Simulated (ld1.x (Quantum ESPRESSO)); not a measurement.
**How the radius of the f waves shapes a TM potential for Th**

Aim: generate and test one potential in full, then change the radius of the f waves and see what happens to hardness, ghosts and transferability.

The numbers are computed with ld1.x (Quantum ESPRESSO) 7.5 (LDA (PZ), scalar-relativistic, spin-unpolarised reference atom).

**1. The design**

Typed settings, in words:

| Quantity | Value |
| --- | --- |
| element | thorium (Th, Z = 90) |
| type | norm-conserving Troullier–Martins (Kleinman–Bylander form) |
| frozen core | [Xe] 4f14 |
| valence charge | 22 |
| reference configuration | 5d10 5f0 6s2 6p6 6d3 7s1 7p0 |
| partial waves | 6s (bound): rc 1.45 bohr; 6p (bound): rc 3.20 bohr; 5f (bound, empty): rc 0.88 bohr; 5d (bound): rc 1.20 bohr |
| occupied shells without a wave | 6d, 7s |
| local potential | the d channel |
| core correction | a·sin(br)/r model core, default radius (core density twice the valence density) |

An earlier all-electron run gives the scale for the radii.

All-electron outer shells of the reference configuration (LDA (PZ), scalar-relativistic, ld1.x):

| shell | level (eV) | outermost node (bohr) | outermost maximum (bohr) |
| --- | --- | --- | --- |
| 5s | -282.33 | 0.39 | 0.66 |
| 5p | -189.52 | 0.42 | 0.73 |
| 5d | -89.94 | 0.44 | 0.84 |
| 6s | -45.16 | 0.81 | 1.40 |
| 6p | -22.57 | 0.92 | 1.67 |
| 7s | -4.22 | 1.82 | 3.53 |
| 5f | -3.05 | 0.46 | 1.15 |
| 6d | -2.66 | 1.13 | 2.46 |
| 7p | -1.19 | 2.29 | 5.08 |

**2. Generation of the first potential**

Contents of Th.in:

```
 &input
   title='Th', zed=90., rel=1, dft='PZ', iswitch=3,
   config='[Rn] 5f0 6d3 7s1 7p0',
   nld=4, rlderiv=3.50, eminld=-9.0, emaxld=5.0, deld=0.04
 /
 &inputp
   pseudotype=2, tm=.true., lloc=2,
   nlcc=.true.,
   file_pseudopw='Th.UPF', file_wfcaegen='ae.wfc', file_wfcncgen='nc.wfc', file_beta='beta', file_chi='chi'
 /
4
6S  1  0   2.00   0.00  1.45  1.45  0.0
6P  2  1   6.00   0.00  3.20  3.20  0.0
5F  4  3   0.00   0.00  0.88  0.88  0.0
5D  3  2  10.00   0.00  1.20  1.20  0.0
 &test
   configts(1)='5d10 5f0 6s2 6p6 6d3 7s1 7p0'
 /
```

Launch:

```bash
$ ld1.x < Th.in > Th.out
```

Output in Th.out (without the banner and most projector matrices):

```text
     Program LD1 v.7.5
     --------------------------- All-electron run ----------------------------

     Th
     scalar relativistic calculation

     atomic number is 90.00
     dft =PZ   lsd =0 sic =0 latt =0  beta=0.20 tr2=1.0E-14
     Exchange-correlation= PZ
                           (   1   1   0   0   0   0   0)
     mesh =1289 r(mesh) =  99.50325 a.u. xmin = -7.00 dx = 0.01250
     1 Ry =  13.60569312 eV, c = 137.03599908

     n l     nl                  e(Ry)          e(Ha)          e(eV)
     1 0     1S 1( 2.00)     -8083.4108     -4041.7054   -109980.4061
     2 0     2S 1( 2.00)     -1498.9636      -749.4818    -20394.4389
     2 1     2P 1( 6.00)     -1254.2606      -627.1303    -17065.0852
     3 0     3S 1( 2.00)      -375.6073      -187.8037     -5110.3982
     3 1     3P 1( 6.00)      -307.3296      -153.6648     -4181.4319
     4 0     4S 1( 2.00)       -94.3179       -47.1590     -1283.2610
     4 1     4P 1( 6.00)       -72.0013       -36.0007      -979.6277
     3 2     3D 1(10.00)      -246.1617      -123.0809     -3349.2009
     5 0     5S 1( 2.00)       -20.7509       -10.3755      -282.3305
     5 1     5P 1( 6.00)       -13.9292        -6.9646      -189.5166
     4 2     4D 1(10.00)       -48.9047       -24.4524      -665.3824
     6 0     6S 1( 2.00)        -3.3195        -1.6598       -45.1642
     5 2     5D 1(10.00)        -6.6102        -3.3051       -89.9369
     4 3     4F 1(14.00)       -24.1587       -12.0793      -328.6958
     6 1     6P 1( 6.00)        -1.6587        -0.8293       -22.5673
     5 3     5F 1( 0.00)        -0.2239        -0.1119        -3.0460
     6 2     6D 1( 3.00)        -0.1956        -0.0978        -2.6607
     7 0     7S 1( 1.00)        -0.3103        -0.1551        -4.2216
     7 1     7P 1( 0.00)        -0.0871        -0.0436        -1.1851

     final scf error:  6.6E-15 reached in  28 iterations

     Etot =  -52868.423196 Ry,  -26434.211598 Ha, -719311.541899 eV

     Ekin =   61681.308142 Ry,   30840.654071 Ha,  839216.950011 eV
     Encl = -133422.770240 Ry,  -66711.385120 Ha,-1815309.267509 eV
     Eh   =   19753.546156 Ry,    9876.773078 Ha,  268760.687084 eV
     Exc  =    -880.507254 Ry,    -440.253627 Ha,  -11979.911485 eV

     normalization and overlap integrals

     s(1S/1S) =  1.000000  <r> =   0.0141  <r2> =    0.0003  r(max) =   0.0084
     s(2S/2S) =  1.000000  <r> =   0.0592  <r2> =    0.0042  r(max) =   0.0498
     s(2P/2P) =  1.000000  <r> =   0.0549  <r2> =    0.0037  r(max) =   0.0423
     s(3S/3S) =  1.000000  <r> =   0.1528  <r2> =    0.0267  r(max) =   0.1405
     s(3P/3P) =  1.000000  <r> =   0.1566  <r2> =    0.0285  r(max) =   0.1441
     s(4S/4S) =  1.000000  <r> =   0.3318  <r2> =    0.1242  r(max) =   0.3167
     s(4P/4P) =  1.000000  <r> =   0.3567  <r2> =    0.1445  r(max) =   0.3371
     s(3D/3D) =  1.000000  <r> =   0.1422  <r2> =    0.0236  r(max) =   0.1165
     s(5S/5S) =  1.000000  <r> =   0.6968  <r2> =    0.5426  r(max) =   0.6621
     s(5P/5P) =  1.000000  <r> =   0.7848  <r2> =    0.6911  r(max) =   0.7318
     s(4D/4D) =  1.000000  <r> =   0.3709  <r2> =    0.1583  r(max) =   0.3371
     s(6S/6S) =  1.000000  <r> =   1.5331  <r2> =    2.6246  r(max) =   1.4017
     s(5D/5D) =  1.000000  <r> =   0.9291  <r2> =    0.9805  r(max) =   0.8396
     s(4F/4F) =  1.000000  <r> =   0.3703  <r2> =    0.1610  r(max) =   0.2975
     s(6P/6P) =  1.000000  <r> =   1.8839  <r2> =    3.9948  r(max) =   1.6698
     s(5F/5F) =  1.000000  <r> =   1.6248  <r2> =    3.3527  r(max) =   1.1476
     s(6D/6D) =  1.000000  <r> =   3.2666  <r2> =   12.7121  r(max) =   2.4601
     s(7S/7S) =  1.000000  <r> =   4.1301  <r2> =   19.2738  r(max) =   3.5349
     s(7P/7P) =  1.000000  <r> =   6.0936  <r2> =   42.5429  r(max) =   5.0794

     ------------------------ End of All-electron run ------------------------

     --------------------- Generating NC pseudopotential ---------------------

      Generating local pot.: lloc=2, matching radius rcloc =   1.2000

      Computing core charge for nlcc:

       r > 0.68 : true rho core
       r < 0.68 : rho core = a sin(br)/r    a=  55.17  b=   3.60

      Integrated core pseudo-charge :  20.74

      Wfc   6S  rcut= 1.455  Using Troullier-Martins method

      Wfc   6P  rcut= 3.239  Using Troullier-Martins method

      Wfc   5F  rcut= 0.883  Using Troullier-Martins method

     ------------------- End of pseudopotential generation -------------------

     [... the all-electron block is printed once more ...]


     Computing logarithmic derivative in   3.51296

       Warning: n=3, l=1 expected 1 nodes, found 2
       Setting wfc to zero for this iteration
       (This warning will only be printed once per wavefunction)

     Computing logarithmic derivative in   3.51296
     Computing the partial wave expansion
     R is outside the sphere for l=    0 j= 0.00
     R is outside the sphere for l=    1 j= 0.00
       no projector for channel:   2
     R is outside the sphere for l=    3 j= 0.00

     ---------------------- Testing the pseudopotential ----------------------

     Th
     scalar relativistic calculation

     atomic number is 90.00   valence charge is 22.00
     dft =PZ   lsd =0 sic =0 latt =0  beta=0.20 tr2=1.0E-14
     mesh =1289 r(mesh) =  99.50325 xmin = -7.00 dx = 0.01250

     n l     nl             e AE (Ry)        e PS (Ry)    De AE-PS (Ry)
     3 2     5D   1(10.00)       -6.61024       -6.61031        0.00007
     4 3     5F   1( 0.00)       -0.22388       -0.22318       -0.00070
     1 0     6S   1( 2.00)       -3.31951       -3.31955        0.00003
     2 1     6P   1( 6.00)       -1.65866       -1.65866       -0.00000
     4 2     6D   1( 3.00)       -0.19556       -0.20094        0.00539  !
     2 0     7S   1( 1.00)       -0.31028       -0.31526        0.00498
     3 1     7P   1( 0.00)       -0.08710       -0.08710        0.00000

     eps = 3.2E-15  iter = 18

     Etot =  -52868.423196 Ry,  -26434.211598 Ha, -719311.541899 eV
     Etotps =  -405.037233 Ry,    -202.518617 Ha,   -5510.812297 eV

     Ekin =     148.315423 Ry,      74.157711 Ha,    2017.934131 eV
     Encl =    -768.962755 Ry,    -384.481377 Ha,  -10462.271263 eV
     Ehrt =     279.359707 Ry,     139.679853 Ha,    3800.882443 eV
     Ecxc =     -86.009252 Ry,     -43.004626 Ha,   -1170.215485 eV
     (Ecc =     -47.115553 Ry,     -23.557776 Ha,    -641.039751 eV)
     Epseu=      22.259643 Ry,      11.129822 Ha,     302.857878 eV

     ---------------------- End of pseudopotential test ----------------------
```

It took 4.5 s on 1 thread, shared host. This counts the later configuration tests of the new file too.

All-electron and pseudo partial waves u(r) = r·R(r), from the program's wave files:

| r (bohr) | 5f AE | 5f PS | 5d AE | 5d PS |
| --- | --- | --- | --- | --- |
| 0.160 | -0.2937 | 0.0173 | 0.0080 | 0.0352 |
| 0.320 | -0.3241 | 0.1532 | -0.6143 | 0.2414 |
| 0.480 | 0.0511 | 0.3326 | 0.2196 | 0.6251 |
| 0.640 | 0.4227 | 0.4858 | 0.9472 | 1.0091 |
| 0.800 | 0.6669 | 0.6677 | 1.2022 | 1.1948 |
| 0.960 | 0.7907 | 0.7907 | 1.1431 | 1.1410 |
| 1.120 | 0.8304 | 0.8304 | 0.9525 | 0.9525 |
| 1.280 | 0.8184 | 0.8184 | 0.7379 | 0.7379 |
| 1.440 | 0.7775 | 0.7775 | 0.5466 | 0.5466 |
| 1.600 | 0.7221 | 0.7221 | 0.3933 | 0.3933 |
| 1.760 | 0.6612 | 0.6612 | 0.2773 | 0.2773 |
| 1.920 | 0.5999 | 0.5999 | 0.1927 | 0.1927 |
| 2.080 | 0.5411 | 0.5411 | 0.1326 | 0.1326 |
| 2.240 | 0.4863 | 0.4863 | 0.0905 | 0.0905 |
| 2.400 | 0.4363 | 0.4363 | 0.0614 | 0.0614 |
| 2.560 | 0.3911 | 0.3911 | 0.0415 | 0.0415 |
| 2.720 | 0.3506 | 0.3506 | 0.0279 | 0.0279 |
| 2.880 | 0.3144 | 0.3144 | 0.0187 | 0.0187 |
| 3.040 | 0.2822 | 0.2822 | 0.0125 | 0.0125 |
| 3.200 | 0.2536 | 0.2536 | 0.0084 | 0.0084 |
| 3.360 | 0.2282 | 0.2282 | 0.0056 | 0.0056 |
| 3.520 | 0.2056 | 0.2056 | 0.0037 | 0.0037 |
| 3.680 | 0.1854 | 0.1854 | 0.0025 | 0.0025 |
| 3.840 | 0.1674 | 0.1674 | 0.0017 | 0.0017 |
| 4.000 | 0.1514 | 0.1514 | 0.0011 | 0.0011 |
| 4.160 | 0.1370 | 0.1370 | 0.0007 | 0.0007 |

[end of part 1 of 3]
